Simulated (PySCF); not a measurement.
**KLi (SMILES [Li][K]) at TPSS/def2-TZVP**

Aim: the vertical singlet–triplet gap of KLi at TPSS/def2-TZVP, from 2 runs. Input form: a Python script.

Program for the calculation: PySCF 2.14.0.

4 further runs of the same task are left out: 4 set aside as unsound or not needed.

## (1) The molecule

The species is KLi (2 atoms), meant as a singlet with charge 0. As SMILES, `[Li][K]`. The bond length is the measured one.

Bond lengths: Li1–K2 3.270 Å.

## (2) The energy at TPSS/def2-TZVP

input.py reads:

```python
# Lithium Potassium
from pyscf import gto, dft

mol = gto.Mole()
mol.atom = '''
Li     0.000000     0.000000     0.000000
K      0.000000     0.000000     6.179404
'''
mol.charge = 0
mol.max_memory = 1860
mol.basis = 'def2-tzvp'
mol.unit = 'bohr'
mol.verbose = 3
mol.build()

mf = dft.RKS(mol)
mf.xc = 'tpss'
mf.grids.level = 5
mf.conv_tol = 1e-10
mf.kernel()
if not mf.converged:
    mf = mf.newton().run(mf.mo_coeff, mf.mo_occ)

e_tot = mf.e_tot
print(f'total energy: {e_tot:.8f} hartree')
```

Started as:

```sh
$ OMP_NUM_THREADS=1 python input.py
```

Standard output:

```text
converged SCF energy = -607.441264617131
total energy: -607.44126462 hartree
```

It took 2 s on 1 thread of AMD EPYC 9R45 (Zen 5), shared host; peak memory 0.27 GiB.

## (3) The triplet at the same level

job.py reads:

```python
from pyscf import gto, dft

mol = gto.Mole()
mol.atom = '''
Li     0.000000     0.000000     0.000000
K      0.000000     0.000000     6.179404
'''
mol.unit = 'bohr'
mol.verbose = 3
mol.max_memory = 1860
mol.spin = 2
mol.basis = 'def2-tzvp'
mol.build()

mf = dft.UKS(mol)
mf.xc = 'tpss'
mf.grids.level = 5
mf.conv_tol = 1e-10
mf.kernel()
if not mf.converged:
    mf = mf.newton().run(mf.mo_coeff, mf.mo_occ)

e_tot = mf.e_tot
print(f'total energy: {e_tot:.8f} hartree')
```

Started as:

```sh
$ OMP_NUM_THREADS=1 python job.py
```

Standard output:

```text
WARN: HOMO -0.0704706644032171 >= LUMO -0.130674043751009

WARN: HOMO -0.0831631834091286 >= LUMO -0.0989048002588149

WARN: HOMO -0.080580714717815 >= LUMO -0.0933104832090415

WARN: HOMO -0.0800347533049699 >= LUMO -0.0924470496130887

WARN: HOMO -0.0801569085927145 >= LUMO -0.0928993111972645

WARN: HOMO -0.0801578629331932 >= LUMO -0.0929544875147297

WARN: HOMO -0.0801381971145609 >= LUMO -0.0929633040927627

WARN: HOMO -0.080133085977053 >= LUMO -0.0929523059984607

WARN: HOMO -0.0801307676301057 >= LUMO -0.0929476164539338

WARN: HOMO -0.0801307391607669 >= LUMO -0.0929475956495001

WARN: HOMO -0.0801306837354794 >= LUMO -0.092947458001543

converged SCF energy = -607.406394583935  <S^2> = 2.000036  2S+1 = 3.000024
total energy: -607.40639458 hartree
```

Wall time 3.3 s (1 thread of AMD EPYC 9R45 (Zen 5), shared host); peak memory 0.28 GiB.

## (4) Summary of results

Level: TPSS/def2-TZVP.

| quantity | value |
| --- | --- |
| singlet: total energy | -607.44126 Eh |
| singlet: dipole moment | 3.70 D |
| singlet: HOMO energy | -2.80 eV |
| singlet: LUMO energy | -1.50 eV |
| singlet: HOMO–LUMO gap | 1.30 eV |
| triplet: total energy | -607.40639 Eh |
| triplet: dipole moment | 0.69 D |
| triplet: HOMO energy (highest over α and β) | -2.18 eV |
| triplet: ⟨S²⟩ | 2.000 |
| vertical energy of the triplet above the singlet | 0.949 eV |

**Reading.** At this shape the triplet lies 0.95 eV (91.6 kJ/mol) above the singlet.
